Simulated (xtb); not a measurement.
**C4H12B− (SMILES C[BH2-]C(C)C) at GFN1-xTB**

What is the vertical singlet–triplet gap of C4H12B− at GFN1-xTB? 

The calculation is run with xtb 6.7.1.

4 further runs of the same task are left out: 4 set aside as unsound or not needed.

### Step 1. Starting point

The species is C4H12B− (17 atoms), meant as a singlet with charge -1. As SMILES, `C[BH2-]C(C)C`. Geometry: relaxed at GFN2-xTB. This is one conformer, not always the lowest.

Bond lengths: C1–B2 1.650 Å, B2–C3 1.665 Å, C3–C4 1.527 Å, C3–C5 1.528 Å, C1–H6 1.094 Å, C1–H7 1.095 Å, C1–H8 1.095 Å, B2–H9 1.226 Å, B2–H10 1.225 Å, C3–H11 1.102 Å, C4–H12 1.100 Å, C4–H13 1.088 Å, C4–H14 1.090 Å, C5–H15 1.089 Å, C5–H16 1.090 Å, C5–H17 1.100 Å. Some angles: C1–B2–C3 110.3°, B2–C3–C4 113.1°, B2–C3–C5 111.7°, C4–C3–C5 108.5°, C1–B2–H9 109.0°, C1–B2–H10 110.1°, C3–B2–H9 108.6°, C3–B2–H10 109.8°, B2–C1–H6 112.9°, B2–C1–H7 111.8°.

### Step 2. Energy and forces at GFN1-xTB

mol.xyz reads:

```xyz
17

C      0.647750    -2.086850    -0.227930
B      0.538540    -0.734540     0.710470
C     -0.507590     0.363910     0.023670
C      0.003660     0.930290    -1.299610
C     -0.803180     1.529210     0.966810
H      1.094810    -1.891550    -1.206860
H      1.263790    -2.859090     0.243540
H     -0.331480    -2.539130    -0.414050
H      0.107160    -1.048510     1.814380
H      1.644960    -0.226370     0.845320
H     -1.469310    -0.130760    -0.186960
H     -0.696840     1.651770    -1.744590
H      0.164480     0.130210    -2.019450
H      0.955470     1.438640    -1.144210
H     -1.229380     1.161000     1.898840
H      0.120790     2.055010     1.208580
H     -1.503630     2.256770     0.532060
```

On the command line:

```sh
xtb mol.xyz --grad --json --gfn 1 -c -1 | tee run.log
```

The log of the run (excerpt; [...] marks lines left out):

```text
* xtb version 6.7.1
[...]
          :  # basis functions                  44          :
[...]
          :  # electrons                        32          :
[...]
          :  Hamiltonian                  GFN1-xTB          :
[...]
          :  net charge                         -1          :
          :  unpaired electrons                  0          :
[...]
   *** convergence criteria satisfied after 9 iterations ***
[...]
         ::                     SUMMARY                     ::
         :::::::::::::::::::::::::::::::::::::::::::::::::::::
         :: total energy             -16.558786921319 Eh    ::
         :: gradient norm              0.012150305610 Eh/a0 ::
         :: HOMO-LUMO gap              6.607162979051 eV    ::
         ::.................................................::
         :: SCC energy               -16.774666928280 Eh    ::
         :: -> electrostatic           0.107612606926 Eh    ::
         :: repulsion energy           0.221600800554 Eh    ::
         :: dispersion energy         -0.005720793593 Eh    ::
         :: halogen bond corr.         0.000000000000 Eh    ::
         :: add. restraining           0.000000000000 Eh    ::
         :: total charge              -1.000000000000 e     ::
         :::::::::::::::::::::::::::::::::::::::::::::::::::::
[...]
        16        2.0000           -0.1992138              -5.4209 (HOMO)
        17                          0.0435950               1.1863 (LUMO)
[...]
     #   Z sym  total        # sym  WBO       # sym  WBO       # sym  WBO
 ---------------------------------------------------------------------------
     1   6 C    3.928 --     7 H    0.988     8 H    0.988     6 H    0.985
                             2 B    0.942
     2   5 B    3.763 --     1 C    0.942    10 H    0.937     9 H    0.935
                             3 C    0.904
     3   6 C    3.907 --     5 C    1.004     4 C    1.003    11 H    0.974
                             2 B    0.904
     4   6 C    3.989 --     3 C    1.003    14 H    0.987    12 H    0.986
                            13 H    0.985
     5   6 C    3.989 --     3 C    1.004    16 H    0.988    15 H    0.987
                            17 H    0.986
     6   1 H    1.012 --     1 C    0.985
     7   1 H    1.015 --     1 C    0.988
     8   1 H    1.011 --     1 C    0.988
[...]
          | TOTAL ENERGY              -16.558786921319 Eh   |
          | GRADIENT NORM               0.012150305610 Eh/α |
          | HOMO-LUMO GAP               6.607162979051 eV   |
           -------------------------------------------------
[...]
```

Standard error:

```text
normal termination of xtb
```

It took 0.03 s on 1 thread of Intel Xeon 6975P-C (Granite Rapids), shared host.

### Step 3. The triplet at the same level

coord reads:

```
$coord
      1.224070097226     -3.943574963175     -0.430725275586  c
      1.017693107156     -1.388079427583      1.342593719763  b
     -0.959206083599      0.687690234013      0.044729817370  c
      0.006916397616      1.757993316478     -2.455906968825  c
     -1.517790228777      2.889788087039      1.827006114549  c
      2.068891058502     -3.574511451036     -2.280634870766  h
      2.388216979041     -5.402897065656      0.460223900391  h
     -0.626406415791     -4.798260294821     -0.782441101901  h
      0.202503051515     -1.981396738931      3.428681285999  h
      3.108523885964     -0.427777302832      1.597423287669  h
     -2.776593492174     -0.247100588056     -0.353303196260  h
     -1.316836752684      3.121392920873     -3.296797299761  h
      0.310822152978      0.246061238688     -3.816207422376  h
      1.805576620296      2.718635591932     -2.162243529058  h
     -2.323191503092      2.193972030691      3.588287554484  h
      0.228260018594      3.883406083367      2.283885199700  h
     -2.841448892771      4.264677226272      1.005447681868  h
$end
```

On the command line:

```sh
xtb coord -c -1 -u 2 --gfn 1 --grad > out.txt
```

The log of the run (excerpt; [...] marks lines left out):

```text
* xtb version 6.7.1
[...]
          :  # basis functions                  44          :
[...]
          :  # electrons                        32          :
[...]
          :  Hamiltonian                  GFN1-xTB          :
[...]
          :  net charge                         -1          :
          :  unpaired electrons                  2          :
[...]
   *** convergence criteria satisfied after 21 iterations ***
[...]
         ::                     SUMMARY                     ::
         :::::::::::::::::::::::::::::::::::::::::::::::::::::
         :: total energy             -16.280682783412 Eh    ::
         :: gradient norm              0.054807580669 Eh/a0 ::
         :: HOMO-LUMO gap              0.086719023631 eV    ::
         ::.................................................::
         :: SCC energy               -16.496562790367 Eh    ::
         :: -> electrostatic           0.092796713267 Eh    ::
         :: repulsion energy           0.221600800549 Eh    ::
         :: dispersion energy         -0.005720793593 Eh    ::
         :: halogen bond corr.         0.000000000000 Eh    ::
         :: add. restraining           0.000000000000 Eh    ::
         :: total charge              -0.999999999898 e     ::
         :::::::::::::::::::::::::::::::::::::::::::::::::::::
[...]
        17        0.8425            0.0554012               1.5075 (HOMO)
        18        0.1575            0.0585880               1.5943 (LUMO)
[...]
          | TOTAL ENERGY              -16.280682783412 Eh   |
          | GRADIENT NORM               0.054807580669 Eh/α |
          | HOMO-LUMO GAP               0.086719023631 eV   |
           -------------------------------------------------
[...]
```

Standard error:

```text
normal termination of xtb
```

Run time: 0.034 s. Hardware: 1 thread of Intel Xeon 6975P-C (Granite Rapids), shared host.

### Step 4. Outcome

Level: GFN1-xTB.

| quantity | value |
| --- | --- |
| singlet: total energy | -16.55879 Eh |
| singlet: HOMO energy | -5.42 eV |
| singlet: LUMO energy | 1.19 eV |
| singlet: HOMO–LUMO gap | 6.61 eV |
| singlet: dispersion energy | -15.02 kJ/mol |
| singlet: largest force on an atom | 0.327 eV/Å |
| triplet: total energy | -16.28068 Eh |
| triplet: HOMO energy (partly filled) | 1.51 eV |
| triplet: LUMO energy | 1.59 eV |
| triplet: dispersion energy | -15.02 kJ/mol |
| triplet: largest force on an atom | 2.012 eV/Å |
| vertical energy of the triplet above the singlet | 7.568 eV |

**Reading.** The method runs without spin polarisation, so open shells lack the exchange term that lowers high spin: such gaps come out too high and can have the wrong sign. The largest force (singlet) is 0.33 eV/Å: the shape isn't a stationary point for this species at this level. At this shape the triplet lies 7.57 eV (730 kJ/mol) above the singlet. For an anion a state so high probably lies above electron detachment. Mulliken charges (triplet) run from -0.11 on C1 to +0.05 on B2. The HOMO (triplet) lies at positive energy, 1.51 eV: the electron is unbound at this level or held by a compact basis; values depend on the basis.
